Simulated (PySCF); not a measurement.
# B₂H₆OSSi: NMR shifts and electronic excitations at several levels of theory, part 2 of 2

PySCF 2.14.0. Atoms count from 0. The steps go on from the part before.

## (9) Shielding tensors: PBE0/aug-cc-pVDZ

What the job is given:

```
{"job": {"kind": "nmr", "xc": "PBE0", "basis": "aug-cc-pVDZ", "pop": true}, "charge": 0, "multiplicity": 1}
B      1.776020     0.802555     0.307834
O      1.111869    -0.163121    -0.336243
B      0.468868    -1.137989    -0.989719
S     -1.321587    -1.390829    -0.868902
Si    -1.884457     0.185333     0.496729
H      2.197058     0.570191     1.417509
H      1.921610     1.870424    -0.241411
H      1.083136    -1.896260    -1.698583
H     -1.203315     0.018348     1.813368
H     -3.358441     0.062976     0.668472
H     -1.547422     1.525248    -0.066101
```

With the program's defaults for keys left out, this is: GIAO PBE0/aug-cc-pVDZ NMR shielding, non-relativistic, gas phase.

The program printed:

```text
coarse grid: 10232 points
cycle   1  E = -815.8385184635  dE =  3.329e-01  |g| = 5.479e-01  |ddm| = 7.741e+00
cycle   2  E = -815.7284768274  dE =  1.100e-01  |g| = 9.384e-01  |ddm| = 2.118e+00
cycle   3  E = -815.8967956579  dE = -1.683e-01  |g| = 8.050e-02  |ddm| = 1.129e+00
cycle   4  E = -815.8981620647  dE = -1.366e-03  |g| = 3.614e-02  |ddm| = 2.375e-01
cycle   5  E = -815.8985953091  dE = -4.332e-04  |g| = 3.404e-03  |ddm| = 8.757e-02
cycle   6  E = -815.8985988310  dE = -3.522e-06  |g| = 1.445e-03  |ddm| = 1.323e-02
final grid: 89528 points
cycle   7  E = -815.9147875113  dE = -1.907e-05  |g| = 5.988e-03  |ddm| = 9.832e-02
cycle   8  E = -815.9147823087  dE =  5.203e-06  |g| = 8.053e-03  |ddm| = 2.539e-02
cycle   9  E = -815.9147961070  dE = -1.380e-05  |g| = 1.008e-03  |ddm| = 1.276e-02
cycle  10  E = -815.9147963377  dE = -2.306e-07  |g| = 2.170e-04  |ddm| = 2.135e-03
cycle  11  E = -815.9147963522  dE = -1.453e-08  |g| = 2.994e-05  |ddm| = 4.911e-04
cycle  12  E = -815.9147963524  dE = -2.469e-10  |g| = 1.436e-05  |ddm| = 1.011e-04
converged SCF energy = -815.9147963524

GIAO shielding tensors (ppm)
atom      isotropic    diamagn.    paramagn.     s11        s22        s33       span
  0 B       68.024     234.580    -166.556     20.766     69.823    113.484     92.718
  1 O       41.073     361.876    -320.804   -105.546     79.374    149.389    254.936
  2 B       72.695     224.372    -151.678     27.149     80.907    110.029     82.880
  3 S      701.719    1061.261    -359.542    508.669    763.432    833.056    324.388
  4 Si     475.338     892.888    -417.550    450.647    460.088    515.278     64.631
  5 H       25.573      29.932      -4.359     24.792     25.156     26.771      1.979
  6 H       25.568      29.849      -4.282     24.795     25.170     26.738      1.942
  7 H       25.277      25.708      -0.431     22.886     22.967     29.978      7.092
  8 H       26.644      32.318      -5.674     23.306     24.550     32.077      8.771
  9 H       26.866      29.001      -2.136     23.419     24.835     32.343      8.924
 10 H       26.646      32.340      -5.694     23.311     24.559     32.069      8.758
```

Wall time 17 s (1 thread of Arm Neoverse V2, shared host); peak memory 0.86 GiB.

This run: δ B0 42.2, B2 37.5, O1 294.8, S3 -144, H7 6.12, H5 5.82 ppm (means over like atoms).

## (10) NMR shieldings: PBE0/IGLO-III

The job, as its differences from that of step 9:

```diff
@@ -1,2 +1,2 @@
-{"job": {"kind": "nmr", "xc": "PBE0", "basis": "aug-cc-pVDZ", "pop": true}, "charge": 0, "multiplicity": 1}
+{"job": {"kind": "nmr", "xc": "PBE0", "basis": "IGLO-III", "pop": true}, "charge": 0, "multiplicity": 1}
 B      1.776020     0.802555     0.307834
```

With the program's defaults for keys left out, this is: GIAO PBE0/IGLO-III NMR shielding, non-relativistic, gas phase.

The program printed:

```text
coarse grid: 10232 points
cycle   1  E = -815.8994193894  dE =  2.462e-01  |g| = 6.175e-01  |ddm| = 2.354e+00
cycle   2  E = -815.7750387012  dE =  1.244e-01  |g| = 1.023e+00  |ddm| = 6.598e-01
cycle   3  E = -815.9615874325  dE = -1.865e-01  |g| = 1.029e-01  |ddm| = 3.990e-01
cycle   4  E = -815.9633092438  dE = -1.722e-03  |g| = 5.141e-02  |ddm| = 1.079e-01
cycle   5  E = -815.9639801019  dE = -6.709e-04  |g| = 5.185e-03  |ddm| = 4.601e-02
cycle   6  E = -815.9639833668  dE = -3.265e-06  |g| = 1.928e-03  |ddm| = 4.744e-03
final grid: 89528 points
cycle   7  E = -815.9744196586  dE = -6.730e-05  |g| = 7.543e-03  |ddm| = 6.033e-02
cycle   8  E = -815.9744138993  dE =  5.759e-06  |g| = 9.059e-03  |ddm| = 8.554e-03
cycle   9  E = -815.9744273774  dE = -1.348e-05  |g| = 1.726e-03  |ddm| = 4.628e-03
cycle  10  E = -815.9744278369  dE = -4.595e-07  |g| = 3.962e-04  |ddm| = 8.881e-04
cycle  11  E = -815.9744278767  dE = -3.982e-08  |g| = 8.670e-05  |ddm| = 4.199e-04
cycle  12  E = -815.9744278789  dE = -2.138e-09  |g| = 1.674e-05  |ddm| = 8.153e-05
cycle  13  E = -815.9744278789  dE = -7.049e-11  |g| = 4.476e-06  |ddm| = 1.548e-05
converged SCF energy = -815.9744278789

GIAO shielding tensors (ppm)
atom      isotropic    diamagn.    paramagn.     s11        s22        s33       span
  0 B       54.311     193.965    -139.654      2.445     56.399    104.091    101.646
  1 O       12.085     400.115    -388.030   -142.475     52.856    125.876    268.351
  2 B       58.871     191.040    -132.168      9.704     67.518     99.391     89.687
  3 S      655.987    1060.186    -404.199    443.492    720.163    804.306    360.814
  4 Si     408.263     883.797    -475.534    376.237    399.207    449.346     73.109
  5 H       25.728      29.925      -4.197     24.961     25.294     26.929      1.968
  6 H       25.723      29.890      -4.167     24.963     25.313     26.892      1.929
  7 H       25.431      28.823      -3.392     23.104     23.203     29.987      6.883
  8 H       26.653      29.933      -3.281     23.483     24.653     31.823      8.340
  9 H       26.834      28.195      -1.361     23.573     24.846     32.084      8.511
 10 H       26.654      29.939      -3.284     23.488     24.662     31.813      8.325
```

Wall time 27 s (1 thread of Arm Neoverse V2, shared host); peak memory 0.99 GiB.

Key values: δ B0 45.6, B2 41.1, O1 315.1, S3 -137, H7 5.94, H5 5.65 ppm (means over like atoms).

## (11) Shielding tensors: PBE0/pcSseg-0

The job, as its differences from that of step 10:

```diff
@@ -1,2 +1,2 @@
-{"job": {"kind": "nmr", "xc": "PBE0", "basis": "IGLO-III", "pop": true}, "charge": 0, "multiplicity": 1}
+{"job": {"kind": "nmr", "xc": "PBE0", "basis": "pcSseg-0", "pop": true}, "charge": 0, "multiplicity": 1}
 B      1.776020     0.802555     0.307834
```

Level: GIAO PBE0/pcSseg-0 NMR shielding, non-relativistic, gas phase.

The program printed:

```text
coarse grid: 10232 points
cycle   1  E = -814.6936859012  dE =  2.511e-01  |g| = 4.959e-01  |ddm| = 3.137e+00
cycle   2  E = -814.6356021029  dE =  5.808e-02  |g| = 7.668e-01  |ddm| = 1.112e+00
cycle   3  E = -814.7453177324  dE = -1.097e-01  |g| = 8.234e-02  |ddm| = 6.217e-01
cycle   4  E = -814.7469369855  dE = -1.619e-03  |g| = 2.655e-02  |ddm| = 1.465e-01
cycle   5  E = -814.7471447860  dE = -2.078e-04  |g| = 5.083e-03  |ddm| = 4.404e-02
cycle   6  E = -814.7471529981  dE = -8.212e-06  |g| = 8.081e-04  |ddm| = 9.861e-03
final grid: 89528 points
cycle   7  E = -814.7996772911  dE = -1.144e-05  |g| = 4.119e-03  |ddm| = 1.989e-02
cycle   8  E = -814.7996754654  dE =  1.826e-06  |g| = 5.089e-03  |ddm| = 1.065e-02
cycle   9  E = -814.7996816166  dE = -6.151e-06  |g| = 4.827e-04  |ddm| = 5.889e-03
cycle  10  E = -814.7996816584  dE = -4.185e-08  |g| = 1.600e-04  |ddm| = 6.058e-04
cycle  11  E = -814.7996816649  dE = -6.459e-09  |g| = 2.634e-05  |ddm| = 2.420e-04
cycle  12  E = -814.7996816651  dE = -2.344e-10  |g| = 6.473e-06  |ddm| = 4.692e-05
converged SCF energy = -814.7996816651

GIAO shielding tensors (ppm)
atom      isotropic    diamagn.    paramagn.     s11        s22        s33       span
  0 B       56.807     193.456    -136.649     -5.330     65.205    110.547    115.878
  1 O       14.056     407.794    -393.737   -148.362     54.839    135.692    284.054
  2 B       62.932     192.028    -129.095      7.310     75.510    105.977     98.667
  3 S      740.212    1058.225    -318.013    504.025    830.861    885.751    381.725
  4 Si     441.284     880.088    -438.804    387.359    424.484    512.010    124.651
  5 H       26.065      28.878      -2.813     25.189     25.376     27.630      2.441
  6 H       26.063      28.845      -2.782     25.204     25.383     27.602      2.399
  7 H       26.023      27.569      -1.546     23.573     23.591     30.905      7.331
  8 H       28.347      29.929      -1.582     24.618     26.460     33.963      9.345
  9 H       28.399      29.349      -0.950     24.508     26.128     34.562     10.054
 10 H       28.351      29.934      -1.582     24.624     26.472     33.958      9.334
```

Run time: 4.4 s. Hardware: 1 thread of Arm Neoverse V2, shared host; peak memory 0.41 GiB.

This run: δ B0 48.1, B2 42.0, O1 323.8, S3 -225, H7 6.81, H5 6.77 ppm (means over like atoms).

## (12) Ultraviolet spectrum: HF/def2-SVPD

The job, as its differences from that of step 11:

```diff
@@ -1,2 +1,2 @@
-{"job": {"kind": "nmr", "xc": "PBE0", "basis": "pcSseg-0", "pop": true}, "charge": 0, "multiplicity": 1}
+{"job": {"kind": "uv", "xc": "HF", "basis": "def2-SVPD", "ip": true}, "charge": 0, "multiplicity": 1}
 B      1.776020     0.802555     0.307834
```

With the program's defaults for keys left out, this is: TDDFT HF/def2-SVPD, vertical, gas phase, core orbitals frozen in the response.

The program printed:

```text
final grid: 89528 points
cycle   1  E = -813.9197779183  dE =  4.142e-01  |g| = 5.244e-01  |ddm| = 3.918e+00
cycle   2  E = -813.9966854062  dE = -7.691e-02  |g| = 2.479e-01  |ddm| = 1.390e+00
cycle   3  E = -814.0097444972  dE = -1.306e-02  |g| = 6.872e-02  |ddm| = 3.989e-01
cycle   4  E = -814.0113196537  dE = -1.575e-03  |g| = 1.595e-02  |ddm| = 1.788e-01
cycle   5  E = -814.0114269683  dE = -1.073e-04  |g| = 3.811e-03  |ddm| = 4.625e-02
cycle   6  E = -814.0114373623  dE = -1.039e-05  |g| = 1.192e-03  |ddm| = 1.704e-02
cycle   7  E = -814.0114387033  dE = -1.341e-06  |g| = 3.245e-04  |ddm| = 5.869e-03
cycle   8  E = -814.0114388014  dE = -9.809e-08  |g| = 1.086e-04  |ddm| = 1.653e-03
cycle   9  E = -814.0114388116  dE = -1.020e-08  |g| = 2.747e-05  |ddm| = 5.304e-04
cycle  10  E = -814.0114388124  dE = -7.972e-10  |g| = 8.352e-06  |ddm| = 1.222e-04
converged SCF energy = -814.0114388124

Static polarisability (au): isotropic 75.193, principal 62.390 80.986 82.202

Singlet excitations
state   eV       nm        f      main configurations
  1   6.8184    181.8   0.00082   H-3->L+4 0.21, H-3->L 0.17, H-3->L+1 0.16
  2   7.3356    169.0   0.15260   H->L+3 0.78
  3   7.3959    167.6   0.02015   H->L+1 0.26, H->L+4 0.17, H->L+11 0.10
  4   7.7111    160.8   0.00540   H-2->L+3 0.50, H-1->L+3 0.17
  5   7.9154    156.6   0.04362   H->L 0.36, H->L+2 0.21, H->L+5 0.16
  6   8.5666    144.7   0.00943   H-1->L+3 0.48, H-2->L+3 0.13
  7   8.6926    142.6   0.00261   H->L+5 0.28, H->L 0.13, H-1->L+3 0.10
  8   8.9042    139.2   0.22356   H->L+6 0.30, H-1->L+1 0.17, H-1->L+4 0.08
  9   8.9795    138.1   0.00030   H->L+7 0.38, H->L+1 0.17, H->L+8 0.12
 10   9.1393    135.7   0.00192   H->L+8 0.15, H->L+2 0.14, H->L 0.13

Triplet excitations (Tamm-Dancoff, eV): 6.0045 6.2178 6.8631 7.0058
Vertical ionisation energy (delta-SCF) = 8.9849 eV
```

It took 9.2 s on 1 thread of Arm Neoverse V2, shared host; peak memory 0.72 GiB.

Frontier orbitals and where they lie:

| orbital | eV | atoms |
| --- | --- | --- |
| HOMO−3 | -12.67 | B0 32 %, O1 23 %, H5 18 % |
| HOMO−2 | -12.36 | S3 28 %, B2 22 %, H7 15 % |
| HOMO−1 | -11.96 | S3 65 %, Si4 13 %, B2 7 % |
| HOMO | -10.47 | S3 68 %, B2 10 %, Si4 9 % |
| LUMO | 1.79 | B2 35 %, B0 28 %, O1 11 % |
| LUMO+1 | 2.08 | B0 28 %, Si4 26 %, S3 10 % |
| LUMO+2 | 2.39 | B0 31 %, S3 25 %, B2 12 % |

With each of the 10 states as a Gaussian band of 0.4 eV half-width at 1/e, the curve within the window shown has maxima at 168 nm (ε 7,300), 139 nm (ε 9,400) L/(mol cm). Beyond the last state computed it falls off for lack of states. The curve at chosen wavelengths:

| nm | ε (L/mol/cm) |
| --- | --- |
| 131 | 1566 |
| 134 | 4815 |
| 136 | 7436 |
| 139 | 9393 |
| 142 | 7657 |
| 145 | 4425 |
| 147 | 2808 |
| 150 | 1809 |
| 153 | 2030 |
| 155 | 2505 |
| 158 | 3502 |
| 161 | 4863 |
| 164 | 6353 |
| 166 | 7078 |
| 169 | 7245 |
| 172 | 6204 |
| 175 | 4466 |
| 177 | 3279 |
| 180 | 1824 |
| 183 | 892 |
| 185 | 520 |
| 188 | 215 |
| 191 | 84 |
| 194 | 32 |
| 196 | 16 |
| 199 | 6 |

Ground-state properties from the same run:

| property | computed |
| --- | --- |
| dipole moment (D) | 1.18 |
| polarisability (Å³) | 11.14 |
| HOMO–LUMO gap (eV) | 12.27 |
| −ε(HOMO) (eV) | 10.47 |

## (13) Run by run: NMR shifts

Shifts (ppm) of some atoms, chosen among heavy atoms and hydrogens apart, means over like atoms, with basis size and wall time:

| run | H7 | H5 | B0 | B2 | O1 | S3 | Si4 | functions | time |
| --- | --- | --- | --- | --- | --- | --- | --- | --- | --- |
| PBE0/6-31G* | 5.93 | 5.80 | 42.5 | 38.4 | 270.4 | -156 | -24.2 | 90 | 6.3 s |
| PBE0/6-311+G(2d,p) | 5.98 | 5.70 | 42.6 | 38.1 | 305.8 | -148 | -59.2 | 187 | 16 s |
| PBE0/def2-SVP | 5.82 | 5.60 | 44.5 | 40.2 | 296.1 | -147 | -57.2 | 108 | 7 s |
| PBE0/def2-TZVP | 6.01 | 5.71 | 43.3 | 39.3 | 314.3 | -154 | -61.9 | 203 | 19 s |
| PBE0/cc-pVDZ | 5.95 | 5.71 | 44.2 | 40.4 | 303.0 | -155 | -49.1 | 108 | 7.9 s |
| PBE0/cc-pVTZ | 5.88 | 5.57 | 42.7 | 38.5 | 312.3 | -152 | -56.3 | 242 | 29 s |
| PBE0/aug-cc-pVDZ | 6.12 | 5.82 | 42.2 | 37.5 | 294.8 | -144 | -58.6 | 177 | 17 s |
| PBE0/IGLO-III | 5.94 | 5.65 | 45.6 | 41.1 | 315.1 | -137 | -62.9 | 253 | 27 s |
| PBE0/pcSseg-0 | 6.81 | 6.77 | 48.1 | 42.0 | 323.8 | -225 | -92.8 | 65 | 4.4 s |

## (14) Summary of results

The summary covers parts 1 to 2.

| quantity | value |
| --- | --- |
| point group | Cs |
| rotational constants (main isotopes) | 4.37, 2.27, 1.54 GHz |
| 1H shifts against TMS (PBE0/6-31G*, means over atoms taken as alike) | 5.93, 5.80, 4.58 ppm |
| 11B shifts against BF3·OEt2 (PBE0/6-31G*) | 42.5, 38.4 ppm |
| 17O shifts against H2O (PBE0/6-31G*) | 270.4 ppm |
| 33S shifts against CS2 (PBE0/6-31G*) | -156 ppm |
| 29Si shifts against TMS (PBE0/6-31G*) | -24.2 ppm |
| lowest singlet (HF/def2-SVPD) | 6.82 eV (182 nm), f = 0.001 |
| brightest single state of those computed | state 8, 8.90 eV, f = 0.224 |
| lowest triplet | 6.00 eV |
| vertical ionisation energy (ΔSCF) | 8.98 eV |
| range of the shift of S3 | -225 to -137 ppm |

**Reading.** Single values in the summary come from the first run of each kind that ended normally (PBE0/6-31G*; HF/def2-SVPD), which need not be the best level. Over 5 steps the energy fell by 0.183 eV; of the close pairs, B2–S3 changed most, 1.755 to 1.812 Å. No frequency check was run at this level, so the end point may be a saddle. At PBE0/6-31G*: The largest span, 345 ppm, is at S3, where the paramagnetic term is -357 ppm. The lowest singlet, at 6.82 eV, is HOMO−3→LUMO+4 0.21, HOMO−3→LUMO 0.17 and is dark; of the 10 states computed, the strongest absorption comes from state 8 at 8.90 eV. The lowest triplet lies 0.81 eV below the lowest singlet (triplets in Tamm-Dancoff, singlets in full TDDFT). At HF/def2-SVPD, the highest states lie near or above the ionisation energy, where they hang on the basis. The orbital energy would give 10.47 eV for ionisation, ΔSCF gives 8.98 eV. In ppm, S3 moves most: its shift spreads over 87 ppm, from -225 (PBE0/pcSseg-0) to -137 (PBE0/IGLO-III).
